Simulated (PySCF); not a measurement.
**KLi (Lithium Potassium) at PBE/STO-3G**

Aim: the vertical ionisation energy of KLi (Lithium Potassium) at PBE/STO-3G, from 2 runs. The job is set up through a Python script.

Program for the calculation: PySCF 2.14.0.

7 further runs of the same task are left out: 1 that didn't finish, 6 set aside as unsound or not needed.

**1. Starting point**

KLi: 2 atoms, total charge 0, spin state singlet. As SMILES, `[Li][K]`. The bond length is the measured one.

Bond lengths: Li1–K2 3.270 Å.

**2. A single-point energy at PBE/STO-3G**

The input, input.py:

```python
from pyscf import gto, dft

mol = gto.Mole()
mol.atom = '''
Li     0.000000     0.000000     0.000000
K      0.000000     0.000000     6.179404
'''
mol.max_memory = 1860
mol.charge = 0
mol.unit = 'bohr'
mol.verbose = 3
mol.basis = 'sto-3g'
mol.build()

myscf = dft.RKS(mol)
myscf.xc = 'pbe'
myscf.grids.level = 5
myscf.conv_tol = 1e-10
myscf.kernel()
if not myscf.converged:
    myscf = myscf.newton().run(myscf.mo_coeff, myscf.mo_occ)

e_tot = myscf.e_tot
print(f'total energy: {e_tot:.8f} hartree')
```

Run with:

```console
$ OMP_NUM_THREADS=1 python input.py
```

The log of the run:

```text
converged SCF energy = -600.926793957311
total energy: -600.92679396 hartree
```

Run time: 2.2 s. Hardware: 1 thread of Intel Xeon Platinum 8488C (Sapphire Rapids), shared host; peak memory 0.17 GiB.

**3. The doublet cation**

The input, mol.xyz:

```xyz
2

Li     0.000000     0.000000     0.000000
K      0.000000     0.000000     3.270000
```

The input, calc.py:

```python
from pyscf import gto, dft

mol = gto.M(
    atom='mol.xyz',
    charge=1,
    spin=1,
    basis='sto-3g',
    verbose=3,
    max_memory=1860,
)

ks = dft.UKS(mol, xc='pbe')
ks.conv_tol = 1e-10
ks.grids.level = 5
ks.kernel()
if not ks.converged:
    ks = ks.newton().run(ks.mo_coeff, ks.mo_occ)

etot = ks.e_tot
print('E = %.10f Eh' % etot)
```

Run with:

```console
$ OMP_NUM_THREADS=1 python calc.py
```

The log of the run:

```text
converged SCF energy = -600.792829689544  <S^2> = 0.75001637  2S+1 = 2.0000164
E = -600.7928296895 Eh
```

It took 2 s on 1 thread of Intel Xeon Platinum 8488C (Sapphire Rapids), shared host; peak memory 0.18 GiB.

**4. Summary of results**

At PBE/STO-3G:

| quantity | value |
| --- | --- |
| singlet KLi: total energy | -600.92679 Eh |
| singlet KLi: dipole moment | 4.35 D |
| singlet KLi: HOMO energy | -1.20 eV |
| singlet KLi: LUMO energy | 0.26 eV |
| singlet KLi: HOMO–LUMO gap | 1.46 eV |
| doublet cation: total energy | -600.79283 Eh |
| doublet cation: HOMO energy (highest over α and β) | -7.24 eV |
| doublet cation: LUMO energy (lowest over α and β) | -5.87 eV |
| doublet cation: ⟨S²⟩ | 0.750 |
| vertical ionisation energy (to the doublet cation) | 3.645 eV |

The vertical ionisation energy comes to 3.65 eV (84 kcal/mol). The negative HOMO energy of the first species, 1.20 eV, lies 2.45 eV below that difference. In a minimal basis such a difference can be off by several eV, whatever the method.
